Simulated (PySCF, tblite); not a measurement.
# C5H6O3: Lewis adducts, NMR shifts, part 2 of 4

tblite 0.8.0 and PySCF 2.14.0. Atoms count from 0.

## Step 11: Single point (C5H6O3): wB97X-D3(BJ)/ma-def2-SVP in dichloromethane

Geometry: PBE0-D3(BJ)/ma-def2-SVP.

The job: settings as JSON, then the geometry in Å.

```
{"job": {"kind": "sp", "xc": "wB97X", "basis": "ma-def2-SVP", "d3": "d3bj", "grid": 2, "solvent": "dichloromethane"}, "charge": 0, "multiplicity": 1}
C     -2.227254    -0.397578     0.056606
O     -0.992268    -1.007902    -0.260281
C      0.094490    -0.276074    -0.103579
C      0.284668     0.992485     0.310792
C      1.730048     1.252380     0.267397
O      2.340226     2.245435     0.540192
O      2.359366     0.111777    -0.168313
C      1.416069    -0.898584    -0.429601
H     -3.007472    -1.139505    -0.146603
H     -2.390285     0.494617    -0.569026
H     -2.255176    -0.110111     1.120020
H     -0.436131     1.740634     0.628375
H      1.616198    -1.781463     0.200524
H      1.469632    -1.207178    -1.487164
```

Standard output:

```text
final grid: 121896 points
cycle   1  E = -419.6495235038  dE = -1.895e-03  |g| = 3.815e-02  |ddm| = 7.741e-01
cycle   2  E = -419.6496507410  dE = -1.272e-04  |g| = 3.871e-02  |ddm| = 1.744e-01
cycle   3  E = -419.6499423568  dE = -2.916e-04  |g| = 6.763e-03  |ddm| = 5.762e-02
cycle   4  E = -419.6499644311  dE = -2.207e-05  |g| = 3.620e-03  |ddm| = 3.650e-02
cycle   5  E = -419.6499694340  dE = -5.003e-06  |g| = 7.855e-04  |ddm| = 1.342e-02
cycle   6  E = -419.6499698555  dE = -4.215e-07  |g| = 3.953e-04  |ddm| = 3.155e-03
cycle   7  E = -419.6499699449  dE = -8.945e-08  |g| = 1.365e-04  |ddm| = 2.183e-03
cycle   8  E = -419.6499699555  dE = -1.053e-08  |g| = 4.111e-05  |ddm| = 6.163e-04
cycle   9  E = -419.6499699561  dE = -6.622e-10  |g| = 1.297e-05  |ddm| = 1.487e-04
converged SCF energy = -419.6499699561
```

It took 7.3 s on 1 thread of Intel Xeon 6975P-C, shared host; peak memory 1 GiB.

## Step 12: Optimising the geometry with GFN2-xTB

This step treats C₅H₇O₃−, `COC1=C[C@H]([O-])OC1`.

The job: settings as JSON, then the geometry in Å.

```
{"job": {"kind": "relax", "xc": "GFN2-xTB", "basis": "xTB"}, "charge": -1, "multiplicity": 1}
C     -2.211000    -0.403700     0.051300
O     -1.003000    -0.999200    -0.283300
C      0.111900    -0.283700    -0.100400
C      0.282200     1.007100     0.290200
C      1.726800     1.248500     0.278700
O      2.329200     2.243700     0.531400
O      2.359800     0.117600    -0.179300
C      1.427500    -0.889600    -0.424600
H     -2.998500    -1.146300    -0.147800
H     -2.399600     0.491900    -0.563700
H     -2.262100    -0.114100     1.113100
H     -0.444600     1.733900     0.628200
H      1.605000    -1.779100     0.217100
H      1.477100    -1.209100    -1.496000
H      1.767200     1.154600     1.363500
```

Standard output:

```text
step      E/eV     max force
  0    -721.33152   13.960
  1    -722.76497    8.177
  2    -723.58537    4.753
  3    -724.28931    2.689
  4    -724.39315    1.722
  5    -724.46031    1.006
  6    -724.54639    0.474
  7    -724.55754    0.408
  8    -724.58069    0.467
  9    -724.59106    0.492
 10    -724.60589    0.271
 11    -724.61237    0.236
 12    -724.61887    0.219
 13    -724.62449    0.270
 14    -724.62966    0.192
 15    -724.63341    0.177
 16    -724.63670    0.124
 17    -724.64011    0.177
 18    -724.64359    0.154
 19    -724.64660    0.175
 20    -724.64919    0.154
 21    -724.65156    0.123
 22    -724.65345    0.110
 23    -724.65473    0.102
 24    -724.65579    0.112
 25    -724.65697    0.098
 26    -724.65820    0.119
 27    -724.65914    0.087
 28    -724.65980    0.063
 29    -724.66042    0.062
 30    -724.66113    0.090
 31    -724.66183    0.087
 32    -724.66240    0.059
 33    -724.66293    0.069
 34    -724.66353    0.065
 35    -724.66423    0.075
 36    -724.66493    0.072
 37    -724.66572    0.096
 38    -724.66686    0.131
 39    -724.66856    0.154
 40    -724.67116    0.173
 41    -724.67426    0.134
 42    -724.67695    0.136
 43    -724.67870    0.180
 44    -724.68162    0.183
 45    -724.68644    0.219
 46    -724.69010    0.140
 47    -724.69159    0.317
 48    -724.69386    0.118
 49    -724.69517    0.077
 50    -724.69741    0.105
 51    -724.69805    0.076
 52    -724.69878    0.068
 53    -724.69911    0.045
 54    -724.69938    0.037
 55    -724.69959    0.028
 56    -724.69971    0.025
 57    -724.69978    0.019
 58    -724.69985    0.026
 59    -724.69993    0.020
 60    -724.69998    0.016
 61    -724.70001    0.015
 62    -724.70003    0.016
 63    -724.70006    0.017
 64    -724.70010    0.018
 65    -724.70014    0.020
 66    -724.70018    0.020
 67    -724.70024    0.017
 68    -724.70029    0.017
 69    -724.70034    0.013
 70    -724.70036    0.010
 71    -724.70038    0.008
```

Relaxation path: (not every step is listed)

| step | energy from step 0 (eV) | largest force (eV/Å) |
| --- | --- | --- |
| 0 | 0.0000 | 13.9602 |
| 1 | -1.4334 | 8.1769 |
| 2 | -2.2539 | 4.7528 |
| 3 | -2.9578 | 2.6892 |
| 4 | -3.0616 | 1.7218 |
| 5 | -3.1288 | 1.0060 |
| 6 | -3.2149 | 0.4736 |
| 7 | -3.2260 | 0.4077 |
| 8 | -3.2492 | 0.4673 |
| 13 | -3.2930 | 0.2700 |
| 18 | -3.3121 | 0.1537 |
| 23 | -3.3232 | 0.1021 |
| 28 | -3.3283 | 0.0630 |
| 33 | -3.3314 | 0.0692 |
| 38 | -3.3353 | 0.1314 |
| 43 | -3.3472 | 0.1804 |
| 48 | -3.3623 | 0.1179 |
| 53 | -3.3676 | 0.0446 |
| 58 | -3.3683 | 0.0259 |
| 63 | -3.3685 | 0.0167 |
| 66 | -3.3687 | 0.0202 |
| 67 | -3.3687 | 0.0173 |
| 68 | -3.3688 | 0.0166 |
| 69 | -3.3688 | 0.0130 |
| 70 | -3.3688 | 0.0103 |
| 71 | -3.3689 | 0.0085 |

Close pairs (by a distance rule), those that changed most:

| bond | before (Å) | after (Å) | change (Å) |
| --- | --- | --- | --- |
| C4–O6 | 1.375 | 1.580 | +0.205 |
| C3–C4 | 1.465 | 1.541 | +0.076 |
| C4–O5 | 1.190 | 1.262 | +0.071 |
| O1–C2 | 1.337 | 1.390 | +0.053 |
| C4–H14 | 1.090 | 1.140 | +0.051 |
| C2–C3 | 1.359 | 1.318 | -0.041 |
| C2–C7 | 1.484 | 1.508 | +0.023 |
| O6–C7 | 1.394 | 1.381 | -0.013 |

The end geometry stands in the next job.

## Step 13: Infrared spectrum with GFN2-xTB

The job: settings as JSON, then the geometry in Å.

```
{"job": {"kind": "ir", "xc": "GFN2-xTB", "basis": "xTB"}, "charge": -1, "multiplicity": 1}
C     -2.232857    -0.364415    -0.035372
O     -1.035588    -1.033381    -0.311214
C      0.110109    -0.305384    -0.010114
C      0.276200     0.864005     0.574740
C      1.750816     1.305529     0.507083
O      2.000817     2.248939    -0.292670
O      2.401367    -0.088027     0.144896
C      1.434919    -0.911983    -0.397131
H     -3.040483    -1.011082    -0.383554
H     -2.279212     0.598646    -0.557588
H     -2.351732    -0.179676     1.040278
H     -0.475076     1.550429     0.925771
H      1.541356    -1.934515     0.009551
H      1.508666    -0.984663    -1.502081
H      2.158627     1.418163     1.565926
```

Standard output:

```text
mode    cm-1     km/mol
  1      78.5      6.85
  2      92.5      4.78
  3     158.8     11.38
  4     196.3      2.85
  5     227.5      4.32
  6     395.5     34.77
  7     412.9     13.06
  8     443.3      5.34
  9     500.8     13.56
 10     550.9    111.06
 11     624.4    106.84
 12     724.5     49.60
 13     788.4     27.65
 14     889.2     91.74
 15     923.6     19.74
 16    1011.6      9.38
 17    1046.5     37.16
 18    1066.2     49.27
 19    1126.9     67.58
 20    1133.1      5.21
 21    1163.4      6.37
 22    1171.5     34.35
 23    1197.9    179.36
 24    1221.4     35.01
 25    1286.1      5.68
 26    1354.2     17.93
 27    1399.0     23.34
 28    1406.0    556.74
 29    1468.7      0.75
 30    1487.4      9.65
 31    1500.1      2.29
 32    1718.7    134.44
 33    2326.4    512.92
 34    2704.2    162.21
 35    2790.7    171.95
 36    2886.1     70.29
 37    2918.5     42.14
 38    2983.7     60.32
 39    3096.2     83.18
ZPE 289.925  H(298)-E 313.578  G(298)-E 204.739 kJ/mol  S 365.05 J/(mol K)
```

Which atoms move in the most intense modes:

| cm⁻¹ | km/mol | atoms |
| --- | --- | --- |
| 551 | 111.1 | C4 38 %, O6 14 %, O5 13 %, O1 11 % |
| 624 | 106.8 | O6 41 %, O1 24 %, C7 11 % |
| 1198 | 179.4 | H14 53 %, O6 17 %, C4 11 % |
| 1406 | 556.7 | C4 56 %, O5 32 % |
| 1719 | 134.4 | C2 55 %, C3 38 % |
| 2326 | 512.9 | H14 95 % |
| 2704 | 162.2 | H13 75 %, H12 17 % |
| 2791 | 171.9 | H12 77 %, H13 19 % |

## Step 14: Geometry optimisation at PBE0-D3(BJ)/ma-def2-SVP

This step treats C₅H₇O₃−, `COC1=C[C@H]([O-])OC1`.

The job, as its differences from that of step 13:

```diff
@@ -1,2 +1,2 @@
-{"job": {"kind": "ir", "xc": "GFN2-xTB", "basis": "xTB"}, "charge": -1, "multiplicity": 1}
+{"job": {"xc": "PBE0", "basis": "ma-def2-SVP", "d3": "d3bj", "grid": 1, "kind": "geom"}, "charge": -1, "multiplicity": 1}
 C     -2.232857    -0.364415    -0.035372
```

Standard output:

```text
step   0  E = -419.63095234  max force = 0.027329
step   1  E = -419.63248689  max force = 0.005093
step   2  E = -419.63161984  max force = 0.008042
step   3  E = -419.63260001  max force = 0.004107
step   4  E = -419.63276057  max force = 0.001693
step   5  E = -419.63277790  max force = 0.000669
step   6  E = -419.63278516  max force = 0.000709
step   7  E = -419.63278640  max force = 0.000481
step   8  E = -419.63278485  max force = 0.000156
optimisation converged
```

It took 75 s on 1 thread of Intel Xeon 6975P-C, shared host; peak memory 0.72 GiB.

The steps of the relaxation: (the energy doesn't fall at every step)

| step | energy from step 0 (eV) | largest force component (eV/Å) |
| --- | --- | --- |
| 0 | 0.0000 | 1.4053 |
| 1 | -0.0418 | 0.2619 |
| 2 | -0.0182 | 0.4135 |
| 3 | -0.0448 | 0.2112 |
| 4 | -0.0492 | 0.0871 |
| 5 | -0.0497 | 0.0344 |
| 6 | -0.0499 | 0.0365 |
| 7 | -0.0499 | 0.0247 |
| 8 | -0.0499 | 0.0080 |

Distances of close pairs at the start and the end, largest changes first:

| bond | before (Å) | after (Å) | change (Å) |
| --- | --- | --- | --- |
| O1–C2 | 1.390 | 1.363 | -0.027 |
| C4–O6 | 1.580 | 1.605 | +0.025 |
| C2–C3 | 1.318 | 1.333 | +0.015 |
| C3–H11 | 1.076 | 1.091 | +0.015 |
| C0–H9 | 1.097 | 1.106 | +0.010 |
| C4–O5 | 1.262 | 1.272 | +0.010 |
| C7–H12 | 1.106 | 1.115 | +0.009 |
| C0–H10 | 1.098 | 1.107 | +0.009 |

The end geometry stands in the next job.

| at the end point | value |
| --- | --- |
| point group (found at 0.08 Å tolerance) | C1 |
| rotational constants (GHz, main isotopes) | 4.308, 1.436, 1.149 |

## Step 15: Single point (C5H7O3−, COC1=C[C@H]([O-])OC1): wB97X-D3(BJ)/ma-def2-SVP

Geometry: PBE0-D3(BJ)/ma-def2-SVP.

The job: settings as JSON, then the geometry in Å.

```
{"job": {"kind": "sp", "xc": "wB97X", "basis": "ma-def2-SVP", "d3": "d3bj", "grid": 2}, "charge": -1, "multiplicity": 1}
C     -2.197404    -0.456027    -0.008006
O     -0.980185    -1.031327    -0.365154
C      0.126979    -0.304601    -0.042730
C      0.254756     0.865567     0.583429
C      1.706424     1.367770     0.560262
O      1.922479     2.421790    -0.117341
O      2.401336     0.038160    -0.010043
C      1.456242    -0.842204    -0.485278
H     -2.995804    -1.142904    -0.325897
H     -2.339309     0.524780    -0.499757
H     -2.265373    -0.299906     1.085793
H     -0.541096     1.509129     0.961830
H      1.605992    -1.869653    -0.078801
H      1.459985    -0.950418    -1.597831
H      2.150042     1.341318     1.601828
```

Standard output:

```text
coarse grid: 13032 points
cycle   1  E = -419.8785755405  dE =  1.516e+00  |g| = 1.111e+00  |ddm| = 5.965e+00
cycle   2  E = -419.7548175212  dE =  1.238e-01  |g| = 1.428e+00  |ddm| = 1.861e+01
cycle   3  E = -420.1392218644  dE = -3.844e-01  |g| = 1.405e-01  |ddm| = 1.701e+01
cycle   4  E = -420.1422722581  dE = -3.050e-03  |g| = 8.188e-02  |ddm| = 3.967e-01
cycle   5  E = -420.1435696770  dE = -1.297e-03  |g| = 1.535e-02  |ddm| = 4.258e-01
cycle   6  E = -420.1436332776  dE = -6.360e-05  |g| = 5.904e-03  |ddm| = 1.720e-01
cycle   7  E = -420.1436438771  dE = -1.060e-05  |g| = 1.436e-03  |ddm| = 7.477e-02
cycle   8  E = -420.1436450487  dE = -1.172e-06  |g| = 7.759e-04  |ddm| = 3.498e-02
final grid: 127272 points
cycle   9  E = -420.2243275295  dE = -2.857e-05  |g| = 9.018e-03  |ddm| = 6.157e-02
cycle  10  E = -420.2243234413  dE =  4.088e-06  |g| = 1.047e-02  |ddm| = 2.601e-02
cycle  11  E = -420.2243425790  dE = -1.914e-05  |g| = 4.023e-04  |ddm| = 1.470e-02
cycle  12  E = -420.2243426112  dE = -3.222e-08  |g| = 2.875e-04  |ddm| = 2.520e-03
cycle  13  E = -420.2243426312  dE = -1.998e-08  |g| = 7.293e-05  |ddm| = 1.462e-03
cycle  14  E = -420.2243426325  dE = -1.345e-09  |g| = 2.200e-05  |ddm| = 5.072e-04
converged SCF energy = -420.2243426325
```

Run time: 8.1 s. Hardware: 1 thread of Intel Xeon 6975P-C, shared host; peak memory 0.92 GiB.

## Step 16: Single point (C₅H₇O₃−, COC1=C[C@H]([O-])OC1): wB97X-D3(BJ)/ma-def2-SVP in dichloromethane

Geometry: PBE0-D3(BJ)/ma-def2-SVP.

The job, as its differences from that of step 15:

```diff
@@ -1,2 +1,2 @@
-{"job": {"kind": "sp", "xc": "wB97X", "basis": "ma-def2-SVP", "d3": "d3bj", "grid": 2}, "charge": -1, "multiplicity": 1}
+{"job": {"kind": "sp", "xc": "wB97X", "basis": "ma-def2-SVP", "d3": "d3bj", "grid": 2, "solvent": "dichloromethane"}, "charge": -1, "multiplicity": 1}
 C     -2.197404    -0.456027    -0.008006
```

Standard output:

```text
final grid: 127272 points
cycle   1  E = -420.3212717405  dE = -4.811e-03  |g| = 4.628e-02  |ddm| = 1.171e+00
cycle   2  E = -420.3217211578  dE = -4.494e-04  |g| = 4.173e-02  |ddm| = 2.584e-01
cycle   3  E = -420.3220761457  dE = -3.550e-04  |g| = 8.456e-03  |ddm| = 8.190e-02
cycle   4  E = -420.3221160027  dE = -3.986e-05  |g| = 4.309e-03  |ddm| = 6.505e-02
cycle   5  E = -420.3221228112  dE = -6.809e-06  |g| = 1.103e-03  |ddm| = 2.272e-02
cycle   6  E = -420.3221232483  dE = -4.371e-07  |g| = 5.328e-04  |ddm| = 6.002e-03
cycle   7  E = -420.3221233548  dE = -1.065e-07  |g| = 1.238e-04  |ddm| = 3.382e-03
cycle   8  E = -420.3221233658  dE = -1.103e-08  |g| = 4.843e-05  |ddm| = 1.443e-03
cycle   9  E = -420.3221233668  dE = -1.051e-09  |g| = 1.868e-05  |ddm| = 2.039e-04
converged SCF energy = -420.3221233668
```

It took 8.6 s on 1 thread of Intel Xeon 6975P-C, shared host; peak memory 1.1 GiB.

## Step 17: Relaxing the molecule with GFN2-xTB

This step treats C₅H₆FO₃−, `CO[C@@]1(F)C=C([O-])OC1`.

The job: settings as JSON, then the geometry in Å.

```
{"job": {"kind": "relax", "xc": "GFN2-xTB", "basis": "xTB"}, "charge": -1, "multiplicity": 1}
C     -2.211000    -0.403700     0.051300
O     -1.003000    -0.999200    -0.283300
C      0.111900    -0.283700    -0.100400
C      0.282200     1.007100     0.290200
C      1.726800     1.248500     0.278700
O      2.329200     2.243700     0.531400
O      2.359800     0.117600    -0.179300
C      1.427500    -0.889600    -0.424600
H     -2.998500    -1.146300    -0.147800
H     -2.399600     0.491900    -0.563700
H     -2.262100    -0.114100     1.113100
H     -0.444600     1.733900     0.628200
H      1.605000    -1.779100     0.217100
H      1.477100    -1.209100    -1.496000
F     -0.277500     0.137800    -1.357200
```

Standard output:

```text
step      E/eV     max force
  0    -836.78326   13.764
  1    -839.92380    7.766
  2    -840.64362    3.896
  3    -841.01410    1.549
  4    -841.18768    0.786
  5    -841.26056    0.727
  6    -841.30675    0.493
  7    -841.33655    0.380
  8    -841.36750    0.507
  9    -841.39243    0.495
 10    -841.40669    0.350
 11    -841.41623    0.244
 12    -841.42502    0.266
 13    -841.43322    0.283
 14    -841.44017    0.239
 15    -841.44523    0.176
 16    -841.44946    0.180
 17    -841.45403    0.195
 18    -841.45797    0.170
 19    -841.46066    0.141
 20    -841.46279    0.156
 21    -841.46509    0.163
 22    -841.46830    0.216
 23    -841.47225    0.221
 24    -841.47631    0.158
 25    -841.48016    0.152
 26    -841.48344    0.124
 27    -841.48576    0.121
 28    -841.48749    0.141
 29    -841.48931    0.176
 30    -841.49144    0.179
 31    -841.49371    0.146
 32    -841.49579    0.096
 33    -841.49754    0.132
 34    -841.49922    0.121
 35    -841.50147    0.139
 36    -841.50391    0.133
 37    -841.50638    0.133
 38    -841.50862    0.135
 39    -841.51069    0.138
 40    -841.51282    0.123
 41    -841.51509    0.128
 42    -841.51698    0.092
 43    -841.51832    0.107
 44    -841.51955    0.093
 45    -841.52062    0.088
 46    -841.52162    0.108
 47    -841.52249    0.082
 48    -841.52330    0.083
 49    -841.52398    0.069
 50    -841.52466    0.076
 51    -841.52538    0.071
 52    -841.52621    0.072
 53    -841.52702    0.083
 54    -841.52773    0.081
 55    -841.52830    0.060
 56    -841.52875    0.064
 57    -841.52917    0.082
 58    -841.52969    0.060
 59    -841.53029    0.072
 60    -841.53066    0.069
 61    -841.53097    0.054
 62    -841.53124    0.047
 63    -841.53151    0.036
 64    -841.53172    0.031
 65    -841.53187    0.026
 66    -841.53199    0.024
 67    -841.53211    0.022
 68    -841.53219    0.021
 69    -841.53224    0.015
 70    -841.53226    0.011
 71    -841.53228    0.011
 72    -841.53230    0.012
 73    -841.53232    0.018
 74    -841.53236    0.020
 75    -841.53241    0.021
 76    -841.53246    0.015
 77    -841.53250    0.014
 78    -841.53254    0.014
 79    -841.53258    0.016
 80    -841.53264    0.020
 81    -841.53271    0.025
 82    -841.53279    0.025
 83    -841.53290    0.022
 84    -841.53299    0.021
 85    -841.53305    0.021
 86    -841.53309    0.014
 87    -841.53312    0.013
 88    -841.53314    0.010
 89    -841.53315    0.007
```

Relaxation path: (not every step is listed)

| step | energy from step 0 (eV) | largest force (eV/Å) |
| --- | --- | --- |
| 0 | 0.0000 | 13.7641 |
| 1 | -3.1405 | 7.7662 |
| 2 | -3.8604 | 3.8961 |
| 3 | -4.2308 | 1.5486 |
| 4 | -4.4044 | 0.7860 |
| 5 | -4.4773 | 0.7269 |
| 6 | -4.5235 | 0.4930 |
| 7 | -4.5533 | 0.3801 |
| 8 | -4.5842 | 0.5069 |
| 15 | -4.6620 | 0.1756 |
| 22 | -4.6850 | 0.2158 |
| 29 | -4.7061 | 0.1760 |
| 36 | -4.7206 | 0.1334 |
| 43 | -4.7351 | 0.1069 |
| 50 | -4.7414 | 0.0755 |
| 57 | -4.7459 | 0.0824 |
| 64 | -4.7485 | 0.0307 |
| 71 | -4.7490 | 0.0112 |
| 78 | -4.7493 | 0.0136 |
| 84 | -4.7497 | 0.0209 |
| 85 | -4.7498 | 0.0213 |
| 86 | -4.7498 | 0.0142 |
| 87 | -4.7499 | 0.0135 |
| 88 | -4.7499 | 0.0099 |
| 89 | -4.7499 | 0.0066 |

Close pairs (by a distance rule), those that changed most:

| bond | before (Å) | after (Å) | change (Å) |
| --- | --- | --- | --- |
| C2–F14 | 1.382 | 1.504 | +0.122 |
| C3–C4 | 1.465 | 1.377 | -0.088 |
| C2–C3 | 1.359 | 1.442 | +0.082 |
| C4–O6 | 1.375 | 1.440 | +0.065 |
| O1–C2 | 1.337 | 1.400 | +0.063 |
| C2–C7 | 1.484 | 1.532 | +0.048 |
| C4–O5 | 1.190 | 1.226 | +0.036 |
| C7–H13 | 1.119 | 1.097 | -0.023 |

The next job starts from the end point, and lists it.

## Step 18: Infrared spectrum with GFN2-xTB

The job: settings as JSON, then the geometry in Å.

```
{"job": {"kind": "ir", "xc": "GFN2-xTB", "basis": "xTB"}, "charge": -1, "multiplicity": 1}
C     -2.177425    -0.425097     0.196513
O     -0.941420    -1.031213    -0.092361
C      0.048590    -0.140558    -0.523790
C      0.314380     1.083073     0.190389
C      1.648739     1.189644     0.513701
O      2.302316     2.044530     1.101921
O      2.331788     0.000657     0.074760
C      1.410369    -0.841641    -0.546087
H     -2.862777    -1.231985     0.459189
H     -2.562902     0.115558    -0.674335
H     -2.084221     0.270192     1.038185
H     -0.401943     1.863965     0.351786
H      1.333650    -1.792071    -0.001496
H      1.720759    -1.045572    -1.577813
F     -0.356647     0.096345    -1.952721
```

Standard output:

```text
mode    cm-1     km/mol
  1      73.1      3.50
  2     107.2     14.99
  3     151.9      0.78
  4     174.8      2.36
  5     235.9      7.33
  6     307.5     14.45
  7     355.6    133.27
  8     408.7     53.80
  9     409.7      5.11
 10     502.7     25.20
 11     552.5     32.43
 12     567.8     81.53
 13     619.9     21.52
 14     653.6      2.96
 15     682.5    137.41
 16     824.3    178.52
 17     890.4     63.32
 18     985.0     73.32
 19    1046.1     36.73
 20    1081.8    193.70
 21    1098.0    143.02
 22    1133.6      2.93
 23    1153.6     14.30
 24    1167.5     46.85
 25    1180.5     22.91
 26    1251.2    175.34
 27    1299.7    114.48
 28    1327.1     88.00
 29    1390.8      5.76
 30    1468.9      0.57
 31    1469.4      2.82
 32    1491.4      5.34
 33    1782.2    930.53
 34    2880.3     79.72
 35    2911.2     33.11
 36    2914.9     81.52
 37    2933.2     44.21
 38    2985.8     62.84
 39    3150.8     68.94
ZPE 272.873  H(298)-E 298.550  G(298)-E 185.200 kJ/mol  S 380.18 J/(mol K)
```

Which atoms move in the most intense modes:

| cm⁻¹ | km/mol | atoms |
| --- | --- | --- |
| 356 | 133.3 | F14 60 % |
| 682 | 137.4 | C4 32 %, C2 19 %, O1 10 % |
| 824 | 178.5 | O6 43 %, C3 22 %, C4 18 % |
| 1082 | 193.7 | C2 25 %, O1 21 %, H11 19 %, C0 10 % |
| 1098 | 143.0 | O6 33 %, C7 32 %, O1 13 % |
| 1251 | 175.3 | C2 39 %, C3 17 %, C7 12 % |
| 1300 | 114.5 | H13 23 %, H12 23 %, C7 15 %, C3 12 % |
| 1782 | 930.5 | C4 68 %, O5 22 % |

[end of part 2 of 4]
